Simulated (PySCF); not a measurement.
# CeH₇O₇ (-4): ligand-field states

Wanted: ligand-field states for CeH₇O₇ (-4).

Computed with PySCF 2.14.0 and routines of our own; the level stands in each step. Atoms count from 0.

## (1) The starting structure

15 atoms, charge -4, states of the metal's open shell are computed; geometry from: model geometry, bond lengths from ionic radii.

## (2) Ligand-field states: state-averaged CASSCF in water

The job: settings as JSON, then the geometry in Å.

```
{"job": {"kind": "lf", "basis": {"metal": "x2c-TZVPall", "ligand": "x2c-SVPall"}, "nevpt": true, "solvent": "water"}, "charge": -4, "metal": "Ce", "open_shell": "f1"}
Ce     0.000000     0.000000     0.000000
O      0.000000     0.000000     2.440000
H      0.800000     0.000000     2.980000
O      0.000000     0.000000    -2.440000
H     -0.800000     0.000000    -2.980000
O      2.440000     0.000000     0.000000
H      2.980000     0.800000     0.000000
O      0.754001     2.320578     0.000000
H      0.160025     3.081362     0.000000
O     -1.974001     1.434196     0.000000
H     -2.881099     1.104386     0.000000
O     -1.974001    -1.434196     0.000000
H     -1.940642    -2.398814     0.000000
O      0.754001    -2.320578     0.000000
H      1.681716    -2.586935     0.000000
```

With the program's defaults for keys left out, this is: state-averaged CASSCF of the metal f shell, SC-NEVPT2 on the averaged canonical orbitals, state-interaction spin-orbit coupling.

Started as:

```sh
$ OMP_NUM_THREADS=1 python lf_run.py task.json out
```

One launch serves the whole session: the jobs run in the order shown.

Output:

```text
basis functions 237, electrons 125, active (1e, 7o)
stage 1: DIIS on the effective Fock matrix, level shift 0.30
cycle   1  E = -9382.2010639888  dE = -9.382e+03  max|g| = 2.945e+00
cycle   2  E = -9383.5634969289  dE = -1.362e+00  max|g| = 1.805e+00
cycle   3  E = -9384.8425457005  dE = -1.279e+00  max|g| = 8.697e-01
cycle   4  E = -9385.2362080641  dE = -3.937e-01  max|g| = 1.440e-01
cycle   5  E = -9385.3099660796  dE = -7.376e-02  max|g| = 4.480e-02
cycle   6  E = -9385.3209808515  dE = -1.101e-02  max|g| = 4.224e-02
cycle   7  E = -9385.3243796054  dE = -3.399e-03  max|g| = 2.160e-02
cycle   8  E = -9385.3255371794  dE = -1.158e-03  max|g| = 1.216e-02
cycle   9  E = -9385.3257915382  dE = -2.544e-04  max|g| = 6.793e-03
cycle  10  E = -9385.3258580902  dE = -6.655e-05  max|g| = 4.281e-03
cycle  11  E = -9385.3258837799  dE = -2.569e-05  max|g| = 3.288e-03
cycle  12  E = -9385.3258922988  dE = -8.519e-06  max|g| = 2.162e-03
cycle  13  E = -9385.3258961526  dE = -3.854e-06  max|g| = 1.441e-03
cycle  14  E = -9385.3258977148  dE = -1.562e-06  max|g| = 1.046e-03
cycle  15  E = -9385.3258983057  dE = -5.910e-07  max|g| = 6.161e-04
cycle  16  E = -9385.3258985538  dE = -2.481e-07  max|g| = 4.748e-04
cycle  17  E = -9385.3258986676  dE = -1.138e-07  max|g| = 2.903e-04
cycle  18  E = -9385.3258987608  dE = -9.317e-08  max|g| = 2.155e-04
cycle  19  E = -9385.3258988213  dE = -6.054e-08  max|g| = 1.731e-04
cycle  20  E = -9385.3258988483  dE = -2.701e-08  max|g| = 1.163e-04
cycle  21  E = -9385.3258988634  dE = -1.507e-08  max|g| = 9.172e-05
cycle  22  E = -9385.3258988686  dE = -5.197e-09  max|g| = 6.024e-05
cycle  23  E = -9385.3258988708  dE = -2.170e-09  max|g| = 5.104e-05
cycle  24  E = -9385.3258988721  dE = -1.344e-09  max|g| = 2.618e-05
cycle  25  E = -9385.3258988730  dE = -9.077e-10  max|g| = 2.507e-05
cycle  26  E = -9385.3258988733  dE = -2.547e-10  max|g| = 1.735e-05
cycle  27  E = -9385.3258988735  dE = -2.346e-10  max|g| = 1.171e-05
cycle  28  E = -9385.3258988737  dE = -1.965e-10  max|g| = 1.004e-05
cycle  29  E = -9385.3258988738  dE = -9.277e-11  max|g| = 7.585e-06
converged average energy = -9385.3258988738

 mult deg   label        CASSCF/cm-1   NEVPT2/cm-1
   2   1   2F                  0.0           0.0
   2   1   2F                  2.2           3.6
   2   1   2F                396.5         393.5
   2   1   2F                616.9         674.4
   2   2   2F               1022.6        1037.5
   2   1   2F               1172.8        1301.5

spin-orbit levels / cm-1
      0.00  x2  2F 0.40 2F 0.39 2F 0.14
    667.69  x2  2F 0.26 2F 0.24 2F 0.21
    693.74  x2  2F 0.48 2F 0.13 2F 0.11
   2430.50  x2  2F 0.35 2F 0.34 2F 0.30
   2619.95  x2  2F 0.40 2F 0.37 2F 0.11
   3242.80  x2  2F 0.56 2F 0.21 2F 0.16
   3247.09  x2  2F 0.79 2F 0.15 2F 0.04
```

Run time: 1.7 min. Hardware: 1 thread of Arm Neoverse N1, shared host; peak memory 0.76 GiB.

Warnings kept with the result: spin Hamiltonian not valid, low-lying orbital states.

Key values:

| quantity | value |
| --- | --- |
| spin-orbit constant ζ | 667 cm⁻¹ |

Powder susceptibility:

| T (K) | χT (cm³ K/mol) | μ(eff) |
| --- | --- | --- |
| 2 | 0.199 | 1.26 |
| 5 | 0.202 | 1.27 |
| 10 | 0.208 | 1.29 |
| 20 | 0.219 | 1.32 |
| 30 | 0.231 | 1.36 |
| 50 | 0.253 | 1.42 |
| 75 | 0.282 | 1.50 |
| 100 | 0.310 | 1.57 |
| 150 | 0.367 | 1.71 |
| 200 | 0.424 | 1.84 |
| 250 | 0.478 | 1.96 |
| 300 | 0.527 | 2.05 |

## (3) Outcome

| quantity | value |
| --- | --- |
| spin-orbit constant ζ (step 2, state-averaged CASSCF in water) | 667 cm⁻¹ |
| ground multiplicity, μ(eff) at 300 K (step 2, 7 donors at 2.44 Å) | 2, 2.05 μB |

What this shows: In step 2, χT goes from 0.20 at 2 K to 0.53 cm³ K/mol at 300 K, as higher levels fill or mix in.
